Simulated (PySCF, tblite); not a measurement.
# H₈N₄O₂Zn₂Zr, a small molecule taken as a stand-in for a surface group (zinc oxo dimer): infrared bands, NMR shifts, core binding energies and electronic excitations

What infrared bands, NMR shifts, core binding energies and electronic excitations should one expect for `[NH2][Zr]([NH2])([NH2])[NH][Zn][O][Zn][OH]`?

Computed with tblite 0.8.0 and PySCF 2.14.0; each step states its level. No surroundings beyond the atoms listed, unless a continuum is named. Atoms count from 0, parts from 1.

## (1) The system as given

17 atoms, charge 0, multiplicity 1; geometry: distance geometry start.

## (2) Relaxing the cluster with GFN2-xTB

The job: settings as JSON, then the geometry in Å.

```
{"job": {"kind": "relax", "xc": "GFN2-xTB", "basis": "xTB"}, "charge": 0, "multiplicity": 1}
O      2.783253    -0.830586     3.206236
Zn     1.894084     0.489547     2.974085
O      0.883240     1.697843     2.547633
Zn     0.287360     1.880627     1.040104
N     -0.073937     1.958832    -0.571690
Zr    -0.369434     0.148927    -1.570244
N      0.506864     0.250850    -3.489197
N      0.551933    -1.422032    -0.471830
N     -2.446493    -0.229803    -1.715931
H      2.766793    -1.624337     2.665121
H     -0.692067     2.734873    -0.820499
H      1.035432    -0.548830    -3.777408
H      0.858221     1.151823    -3.774948
H      0.385082    -2.364245    -0.797445
H      0.544811    -1.301174     0.552492
H     -2.913400    -0.537131    -0.885438
H     -2.732091    -0.724802    -2.610063
```

With the program's defaults for keys left out, this is: GFN2-xTB geometry optimisation, gas phase.

Launch:

```console
> OMP_NUM_THREADS=1 python cluster_run.py task.json out
```

One launch serves the whole session: the jobs run in the order shown.

The program printed:

```text
step      E/eV     max force
  0    -721.37069    3.013
  1    -721.69619    1.285
  2    -721.86307    0.979
  3    -721.99960    0.621
  4    -722.03855    0.534
  5    -722.05935    0.419
  6    -722.08120    0.363
  7    -722.10400    0.486
  8    -722.12003    0.444
  9    -722.13324    0.371
 10    -722.14495    0.271
 11    -722.15708    0.409
 12    -722.17064    0.504
 13    -722.18437    0.450
 14    -722.19665    0.345
 15    -722.20843    0.399
 16    -722.22011    0.343
 17    -722.23324    0.395
 18    -722.24531    0.273
 19    -722.25167    0.205
 20    -722.25577    0.176
 21    -722.26193    0.279
 22    -722.27233    0.390
 23    -722.28844    0.501
 24    -722.30173    0.582
 25    -722.32115    0.539
 26    -722.33982    0.499
 27    -722.38342    0.716
 28    -722.41549    0.663
 29    -722.46333    1.669
 30    -722.48864    1.874
 31    -722.60759    0.949
 32    -722.70001    1.749
 33    -722.80976    1.073
 34    -722.85642    1.697
 35    -722.93982    0.679
 36    -722.97864    0.444
 37    -723.02236    0.575
 38    -723.08072    0.790
 39    -723.16084    0.952
 40    -723.26325    1.376
 41    -723.38274    1.988
 42    -723.58157    1.738
 43    -723.81304    1.300
 44    -723.89742    1.168
 45    -724.05651    1.145
 46    -724.16357    0.801
 47    -724.25779    0.676
 48    -724.28681    0.526
 49    -724.32963    0.439
 50    -724.34801    0.392
 51    -724.36603    0.405
 52    -724.39286    0.365
 53    -724.41368    0.405
 54    -724.44373    0.520
 55    -724.47335    0.434
 56    -724.49156    0.309
 57    -724.50135    0.302
 58    -724.51204    0.276
 59    -724.52713    0.433
 60    -724.54667    0.363
 61    -724.56492    0.342
 62    -724.57298    0.237
 63    -724.57786    0.178
 64    -724.58166    0.166
 65    -724.58750    0.159
 66    -724.59326    0.208
 67    -724.59978    0.239
 68    -724.60704    0.192
 69    -724.61248    0.115
 70    -724.61569    0.110
 71    -724.61776    0.110
 72    -724.61929    0.130
 73    -724.62113    0.109
 74    -724.62365    0.133
 75    -724.62613    0.118
 76    -724.62792    0.117
 77    -724.63056    0.113
 78    -724.63303    0.148
 79    -724.63587    0.183
 80    -724.63880    0.158
 81    -724.64137    0.139
 82    -724.64331    0.111
 83    -724.64487    0.085
 84    -724.64609    0.078
 85    -724.64688    0.158
 86    -724.64779    0.079
 87    -724.64859    0.070
 88    -724.64941    0.093
 89    -724.65085    0.119
 90    -724.65297    0.111
 91    -724.65461    0.092
 92    -724.65592    0.076
 93    -724.65718    0.089
 94    -724.65872    0.095
 95    -724.66014    0.120
 96    -724.66146    0.123
 97    -724.66250    0.118
 98    -724.66372    0.096
 99    -724.66505    0.102
100    -724.66727    0.107
101    -724.66946    0.145
102    -724.67027    0.211
103    -724.67226    0.147
104    -724.67327    0.117
105    -724.67452    0.065
106    -724.67580    0.139
107    -724.67665    0.151
108    -724.67794    0.141
109    -724.67958    0.102
110    -724.68116    0.111
111    -724.68241    0.084
112    -724.68276    0.137
113    -724.68402    0.107
114    -724.68490    0.088
115    -724.68749    0.081
116    -724.68894    0.130
117    -724.69046    0.129
118    -724.69238    0.092
119    -724.69348    0.072
120    -724.69419    0.061
121    -724.69482    0.091
122    -724.69539    0.084
123    -724.69622    0.068
124    -724.69696    0.053
125    -724.69796    0.057
126    -724.69851    0.071
127    -724.69949    0.089
128    -724.70053    0.102
129    -724.70194    0.102
130    -724.70351    0.129
131    -724.70590    0.141
132    -724.70890    0.151
133    -724.71076    0.339
134    -724.71111    0.229
135    -724.71543    0.134
136    -724.71716    0.105
137    -724.71949    0.260
138    -724.72195    0.199
139    -724.72479    0.167
140    -724.72643    0.308
141    -724.72734    0.323
142    -724.73039    0.394
143    -724.73340    0.205
144    -724.73596    0.105
145    -724.73857    0.357
146    -724.74094    0.131
147    -724.74305    0.126
148    -724.74461    0.154
149    -724.74531    0.148
150    -724.74621    0.083
151    -724.74734    0.093
152    -724.74845    0.093
153    -724.74938    0.058
154    -724.74990    0.057
155    -724.75047    0.055
156    -724.75106    0.096
157    -724.75166    0.068
158    -724.75221    0.099
159    -724.75270    0.051
160    -724.75319    0.042
161    -724.75364    0.040
162    -724.75402    0.041
163    -724.75428    0.032
164    -724.75445    0.028
165    -724.75458    0.027
166    -724.75473    0.031
167    -724.75489    0.029
168    -724.75505    0.025
169    -724.75519    0.027
170    -724.75534    0.028
171    -724.75554    0.038
172    -724.75581    0.049
173    -724.75611    0.042
174    -724.75635    0.030
175    -724.75649    0.019
176    -724.75655    0.017
177    -724.75659    0.017
178    -724.75662    0.019
179    -724.75666    0.017
180    -724.75670    0.016
181    -724.75673    0.012
182    -724.75676    0.011
183    -724.75679    0.016
184    -724.75681    0.011
185    -724.75683    0.009
186    -724.75684    0.007
```

Step by step:

```
step  energy from step 0 (eV)  largest force (eV/Å)
   0                   0.0000                3.0136
   7                  -0.7333                0.4863
  14                  -0.8260                0.3449
  21                  -0.8912                0.2792
  28                  -1.0448                0.6632
  35                  -1.5691                0.6788
  42                  -2.2109                1.7376
  49                  -2.9589                0.4389
  56                  -3.1209                0.3092
  63                  -3.2072                0.1784
  70                  -3.2450                0.1099
  77                  -3.2599                0.1134
  84                  -3.2754                0.0783
  91                  -3.2839                0.0922
  98                  -3.2930                0.0960
 105                  -3.3038                0.0645
 112                  -3.3121                0.1374
 119                  -3.3228                0.0716
 126                  -3.3278                0.0703
 133                  -3.3401                0.3386
 140                  -3.3557                0.3080
 147                  -3.3724                0.1263
 154                  -3.3792                0.0572
 161                  -3.3830                0.0402
 168                  -3.3844                0.0253
 175                  -3.3858                0.0186
 182                  -3.3861                0.0108
 186                  -3.3862                0.0073
```

Distances of close pairs at the start and the end, largest changes first:

```
   bond  before (Å)  after (Å)  change (Å)
 O2–Zr5       4.574      2.122      -2.452
 Zn1–N7       4.163      2.013      -2.150
Zn3–Zr5       3.201      2.806      -0.395
 Zn3–N4       1.654      1.888      +0.234
 Zn1–O2       1.632      1.845      +0.212
 O2–Zn3       1.631      1.837      +0.206
 O0–Zn1       1.608      1.749      +0.141
 Zr5–N7       2.127      2.249      +0.122
```

Bonds that formed: Zn1–N7, O2–Zr5.

## (3) Infrared spectrum: GFN2-xTB

The job: settings as JSON, then the geometry in Å.

```
{"job": {"kind": "ir", "xc": "GFN2-xTB", "basis": "xTB"}, "charge": 0, "multiplicity": 1}
O      2.172322    -1.379368     3.277912
Zn     1.312226    -0.679686     1.924872
O      0.765037     0.983681     1.345223
Zn     0.217835     2.709373     1.033639
N     -0.556057     2.456049    -0.669738
Zr    -0.255833     0.345742    -0.402654
N      0.601337     0.051033    -2.253193
N      0.406561    -1.644452     0.408256
N     -2.229131    -0.217648    -0.582785
H      2.582079    -0.820397     3.935204
H     -1.468029     2.893357    -0.822084
H      0.037770    -0.404001    -2.988201
H      0.898359     0.957122    -2.652055
H      1.057737    -2.146166    -0.199933
H     -0.290742    -2.325918     0.713574
H     -2.415145    -1.175189    -0.920357
H     -2.836327     0.396466    -1.147679
```

Method: GFN2-xTB harmonic vibrations, gas phase.

The program printed:

```text
mode    cm-1     km/mol
  1      23.1      1.76
  2      46.1      2.69
  3      54.1      5.70
  4      71.1      1.39
  5      76.1      4.83
  6      78.8      7.35
  7      97.8      7.79
  8     128.8     17.29
  9     131.8      5.98
 10     141.0     20.18
 11     142.7      4.95
 12     152.3     27.00
 13     176.0     14.15
 14     193.0      8.90
 15     228.5    184.41
 16     273.9     27.26
 17     306.2     25.89
 18     347.9     19.08
 19     359.0     34.36
 20     366.1      8.55
 21     376.3    128.64
 22     411.4    283.09
 23     434.0     14.85
 24     450.9     49.14
 25     459.4     66.18
 26     477.1    136.67
 27     484.9    130.18
 28     491.4    104.14
 29     498.3     36.31
 30     518.6    185.34
 31     627.5     16.39
 32     638.8    142.02
 33     668.9    206.94
 34     832.6     72.86
 35    1480.5     32.08
 36    1507.1     25.72
 37    1520.1     27.97
 38    3160.4      1.30
 39    3172.8      8.28
 40    3185.1     36.85
 41    3189.0     24.98
 42    3269.6     21.98
 43    3297.8      0.43
 44    3311.4      0.43
 45    3676.0     20.63
```

The strongest bands and the atoms that carry them:

```
cm⁻¹  km/mol                                  atoms
 228   184.4                                H9 87 %
 411   283.1  H15 30 %, H16 28 %, H11 19 %, N8 10 %
 477   136.7                      N8 57 %, Zr5 12 %
 519   185.3            H12 46 %, N6 27 %, H11 10 %
 639   142.0                                H9 88 %
 669   206.9            H13 43 %, H14 36 %, N7 18 %
```

## (4) Nuclear shieldings: PBE0/def2-SVP+pcSseg-1

The job, as its differences from that of step 3:

```diff
@@ -1,2 +1,2 @@
-{"job": {"kind": "ir", "xc": "GFN2-xTB", "basis": "xTB"}, "charge": 0, "multiplicity": 1}
+{"job": {"kind": "nmr", "xc": "PBE0", "basis": {"default": "pcSseg-1", "Zr": "def2-SVP"}}, "charge": 0, "multiplicity": 1}
 O      2.172322    -1.379368     3.277912
```

With the program's defaults for keys left out, this is: GIAO PBE0/pcSseg-1 Zr:def2-SVP NMR shielding, scalar relativity only through core potentials, gas phase.

The program printed:

```text
coarse grid: 73704 points
cycle   1  E = -3977.2766044447  dE = -4.882e+00  |g| = 2.880e+00  |ddm| = 5.510e+00
cycle   2  E = -3972.0781271963  dE =  5.198e+00  |g| = 5.591e+00  |ddm| = 7.604e+00
cycle   3  E = -3978.4481263846  dE = -6.370e+00  |g| = 1.543e+00  |ddm| = 6.008e+00
cycle   4  E = -3978.8797162732  dE = -4.316e-01  |g| = 6.263e-01  |ddm| = 1.578e+00
cycle   5  E = -3978.9229508337  dE = -4.323e-02  |g| = 3.523e-01  |ddm| = 6.845e-01
cycle   6  E = -3978.9468800807  dE = -2.393e-02  |g| = 1.397e-01  |ddm| = 4.007e-01
cycle   7  E = -3978.9509930420  dE = -4.113e-03  |g| = 3.648e-02  |ddm| = 1.203e-01
cycle   8  E = -3978.9511933403  dE = -2.003e-04  |g| = 1.512e-02  |ddm| = 3.598e-02
cycle   9  E = -3978.9512345184  dE = -4.118e-05  |g| = 5.115e-03  |ddm| = 1.520e-02
cycle  10  E = -3978.9512389559  dE = -4.438e-06  |g| = 1.827e-03  |ddm| = 4.292e-03
final grid: 149840 points
cycle  11  E = -3978.9513214860  dE =  7.382e-07  |g| = 2.887e-03  |ddm| = 3.388e-03
cycle  12  E = -3978.9513187320  dE =  2.754e-06  |g| = 4.915e-03  |ddm| = 4.765e-03
cycle  13  E = -3978.9513229307  dE = -4.199e-06  |g| = 3.715e-04  |ddm| = 3.079e-03
cycle  14  E = -3978.9513229556  dE = -2.485e-08  |g| = 7.875e-05  |ddm| = 3.062e-04
cycle  15  E = -3978.9513229570  dE = -1.412e-09  |g| = 3.293e-05  |ddm| = 9.798e-05
cycle  16  E = -3978.9513229572  dE = -2.801e-10  |g| = 8.847e-06  |ddm| = 3.957e-05
converged SCF energy = -3978.9513229572

GIAO shielding tensors (ppm)
atom      isotropic    diamagn.    paramagn.     s11        s22        s33       span
  0 O      376.608     384.389      -7.781    353.184    380.053    396.588     43.404
  1 Zn    1440.936    2525.992   -1085.056   1072.796   1356.522   1893.491    820.695
  2 O       84.844     401.018    -316.174    -55.573     59.564    250.541    306.113
  3 Zn    1752.371    2529.800    -777.429   1371.410   1562.708   2322.995    951.584
  4 N       20.577     322.160    -301.583   -233.619     64.209    231.141    464.760
  5 Zr         nan         nan         nan        nan        nan        nan        nan
  6 N      134.988     319.823    -184.835    -20.378    180.471    244.871    265.249
  7 N      239.217     321.001     -81.784    218.376    242.337    256.939     38.562
  8 N      140.010     320.411    -180.401     10.975    157.376    251.680    240.705
  9 H       32.387      31.920       0.466     22.695     25.951     48.514     25.820
 10 H       24.544      31.743      -7.199     15.599     26.246     31.787     16.189
 11 H       27.253      30.258      -3.005     24.423     25.709     31.626      7.203
 12 H       27.486      30.148      -2.661     23.512     27.155     31.793      8.281
 13 H       30.490      31.474      -0.985     24.674     26.155     40.640     15.966
 14 H       31.163      31.768      -0.605     24.788     27.084     41.617     16.828
 15 H       28.146      31.411      -3.265     25.671     26.429     32.339      6.669
 16 H       28.103      30.706      -2.603     25.622     25.742     32.944      7.321
```

Run time: 82 s. Hardware: 1 thread of Arm Neoverse V2, shared host; peak memory 1.4 GiB.

Shifts follow as δ = σ(reference) − σ, with reference shieldings (ppm) from runs at the same level and on the same kind of geometry: 1H TMS 31.72, 15N NH3 267.7, 17O H2O 336.1. The references are single molecules in the gas phase, so shifts against H2O, NH3, PH3, H3PO4 or CFCl3 are not on the usual liquid scales and can be off by tens of ppm.

```
atoms                              environment  σ (ppm)  δ (ppm)
  H10  hydrogen on a nitrogen bonded to Zn, Zr    24.54     7.17
  H11      hydrogen on a nitrogen bonded to Zr    27.25     4.46
  H12      hydrogen on a nitrogen bonded to Zr    27.49     4.23
  H16      hydrogen on a nitrogen bonded to Zr    28.10     3.61
  H15      hydrogen on a nitrogen bonded to Zr    28.15     3.57
  H13  hydrogen on a nitrogen bonded to Zn, Zr    30.49     1.23
  H14  hydrogen on a nitrogen bonded to Zn, Zr    31.16     0.55
   H9       hydrogen on an oxygen bonded to Zn    32.39    -0.67
   O2                oxygen bonded to 2 Zn, Zr     84.8    251.2
   O0                   oxygen bonded to Zn, H    376.6    -40.5
  Zn1                                              1441        –
  Zn3                                              1752        –
   N4             nitrogen bonded to Zn, Zr, H     20.6    247.2
   N6               nitrogen bonded to Zr, 2 H    135.0    132.7
   N8               nitrogen bonded to Zr, 2 H    140.0    127.7
   N7           nitrogen bonded to Zn, Zr, 2 H    239.2     28.5
```

Atoms past Kr carry core potentials, so their printed shieldings have no meaning and are left out of the table.

Charges from the same density, by scheme (e):

```
atoms  Mulliken  ESP fit
   O0     -0.72    -0.95
  Zn1      0.95     0.90
   O2     -0.96    -0.89
  Zn3      0.78     0.89
   N4     -0.80    -1.20
  Zr5      1.28     1.67
   N6     -0.69    -1.15
   N7     -0.83    -0.80
   N8     -0.69    -1.33
```

Mayer bond orders: O0–Zn1 0.79, Zn1–O2 0.44, O2–Zn3 0.61, Zn3–N4 1.07, N4–Zr5 0.84, Zr5–N6 1.09, Zr5–N7 0.45, Zr5–N8 1.08, Zn1–N7 0.49, O2–Zr5 0.61.

With diffuse functions Mulliken charges and Mayer bond orders lose their meaning; the other schemes are steadier.

## (5) Core-electron binding energies: SCAN, X2C

The job, as its differences from that of step 4:

```diff
@@ -1,2 +1,2 @@
-{"job": {"kind": "nmr", "xc": "PBE0", "basis": {"default": "pcSseg-1", "Zr": "def2-SVP"}}, "charge": 0, "multiplicity": 1}
+{"job": {"kind": "xps", "holes": 3}, "charge": 0, "multiplicity": 1}
 O      2.172322    -1.379368     3.277912
```

With the program's defaults for keys left out, this is: delta-SCF UKS SCAN, pcX-2 on the ionised atom, pcseg-1 elsewhere (x2c-SVPall past Kr), spin-free X2C.

The program printed:

```text
ground state, core basis on atom 0 (O), 270 functions
  cycle   1  E = -7556.70664613  |g| = 2.17e+00
  cycle   2  E = -7551.74084202  |g| = 4.72e+00
  cycle   3  E = -7557.33175564  |g| = 9.80e-01
  cycle   4  E = -7557.52296697  |g| = 3.84e-01
  cycle   5  E = -7557.54185844  |g| = 1.94e-01
  cycle   6  E = -7557.54541907  |g| = 1.57e-01
  cycle   7  E = -7557.55161841  |g| = 3.89e-02
  cycle   8  E = -7557.55198175  |g| = 1.65e-02
  cycle   9  E = -7557.55203924  |g| = 4.53e-03
  cycle  10  E = -7557.55204108  |g| = 2.40e-03
  cycle  11  E = -7557.55203958  |g| = 7.32e-04
  cycle  12  E = -7557.55204045  |g| = 2.90e-04
  E(ground) = -7557.99953354 Eh
hole in O 1s of atom 0
  cycle   1  E = -7537.01686241  |g| = 2.22e+00
  cycle   2  E = -7534.68578444  |g| = 2.64e+00
  cycle   3  E = -7537.16615491  |g| = 1.13e+00
  cycle   4  E = -7537.29974370  |g| = 1.01e+00
  cycle   5  E = -7537.72760717  |g| = 4.78e-01
  cycle   6  E = -7537.82671781  |g| = 2.03e-01
  cycle   7  E = -7537.84111052  |g| = 8.32e-02
  cycle   8  E = -7537.84414528  |g| = 2.98e-02
  cycle   9  E = -7537.84450206  |g| = 7.97e-03
  cycle  10  E = -7537.84452176  |g| = 4.03e-03
  cycle  11  E = -7537.84452246  |g| = 1.86e-03
  cycle  12  E = -7537.84452441  |g| = 9.56e-04
  cycle  13  E = -7537.84452425  |g| = 2.81e-04
  E(ion) = -7538.29377690 Eh   <S^2> = 0.7627   hole on atom = 1.000   binding energy = 536.221 eV
ground state, core basis on atom 2 (O), 270 functions
  cycle   1  E = -7557.54584451  |g| = 1.27e-01
  cycle   2  E = -7557.53242692  |g| = 2.76e-01
  cycle   3  E = -7557.54630522  |g| = 6.71e-02
  cycle   4  E = -7557.54621961  |g| = 6.40e-02
  cycle   5  E = -7557.54730494  |g| = 6.64e-03
  cycle   6  E = -7557.54731418  |g| = 1.69e-03
  cycle   7  E = -7557.54731275  |g| = 7.17e-04
  cycle   8  E = -7557.54731101  |g| = 3.71e-04
  E(ground) = -7557.99501182 Eh
hole in O 1s of atom 2
  cycle   1  E = -7536.96972673  |g| = 2.25e+00
  cycle   2  E = -7535.11583053  |g| = 2.75e+00
  cycle   3  E = -7537.21972139  |g| = 1.13e+00
  cycle   4  E = -7537.60639840  |g| = 7.28e-01
  cycle   5  E = -7537.76549413  |g| = 3.97e-01
  cycle   6  E = -7537.82534496  |g| = 1.98e-01
  cycle   7  E = -7537.84196523  |g| = 9.02e-02
  cycle   8  E = -7537.84636679  |g| = 2.25e-02
  cycle   9  E = -7537.84649840  |g| = 1.30e-02
  cycle  10  E = -7537.84657251  |g| = 4.18e-03
  cycle  11  E = -7537.84657793  |g| = 1.81e-03
  cycle  12  E = -7537.84658089  |g| = 1.03e-03
  cycle  13  E = -7537.84657929  |g| = 7.49e-04
  cycle  14  E = -7537.84658004  |g| = 5.61e-04
  cycle  15  E = -7537.84658375  |g| = 3.72e-04
  E(ion) = -7538.29527473 Eh   <S^2> = 0.7693   hole on atom = 1.000   binding energy = 536.057 eV
ground state, core basis on atom 4 (N), 270 functions
  cycle   1  E = -7557.52855629  |g| = 1.38e-01
  cycle   2  E = -7557.51205212  |g| = 3.09e-01
  cycle   3  E = -7557.53073966  |g| = 4.55e-02
  cycle   4  E = -7557.53025536  |g| = 6.21e-02
  cycle   5  E = -7557.53120591  |g| = 9.52e-03
  cycle   6  E = -7557.53121920  |g| = 3.13e-03
  cycle   7  E = -7557.53122629  |g| = 6.23e-04
  cycle   8  E = -7557.53122962  |g| = 3.00e-04
  E(ground) = -7557.97958111 Eh
hole in N 1s of atom 4
  cycle   1  E = -7541.98048135  |g| = 1.88e+00
  cycle   2  E = -7534.28823181  |g| = 3.32e+00
  cycle   3  E = -7539.51498717  |g| = 2.02e+00
  cycle   4  E = -7542.40233865  |g| = 8.27e-01
  cycle   5  E = -7541.36210063  |g| = 1.15e+00
  cycle   6  E = -7542.58750659  |g| = 5.41e-01
  cycle   7  E = -7542.68304840  |g| = 3.21e-01
  cycle   8  E = -7542.72099307  |g| = 2.31e-01
  cycle   9  E = -7542.74003965  |g| = 1.10e-01
  cycle  10  E = -7542.74498686  |g| = 3.78e-02
  cycle  11  E = -7542.74545749  |g| = 1.88e-02
  cycle  12  E = -7542.74561785  |g| = 7.61e-03
  cycle  13  E = -7542.74563737  |g| = 2.19e-03
  cycle  14  E = -7542.74563718  |g| = 1.69e-03
  cycle  15  E = -7542.74564086  |g| = 4.67e-04
  E(ion) = -7543.19339843 Eh   <S^2> = 0.7826   hole on atom = 1.000   binding energy = 402.353 eV
```

Wall time 82 s (1 thread of Arm Neoverse V2, shared host); peak memory 0.9 GiB.

Atoms past Kr, which the light-atom basis doesn't hold, take an all-electron relativistic set.

The holes in one table. −ε is the ground-state orbital energy:

```
     hole  stands for                   environment  ΔSCF (eV)  −ε (eV)   ⟨S²⟩
O1s on O0          O0        oxygen bonded to Zn, H     536.22    514.8  0.763
O1s on O2          O2     oxygen bonded to 2 Zn, Zr     536.06    515.9  0.769
N1s on N4          N4  nitrogen bonded to Zn, Zr, H     402.35    385.0  0.783
```

[end of part 1 of 2]
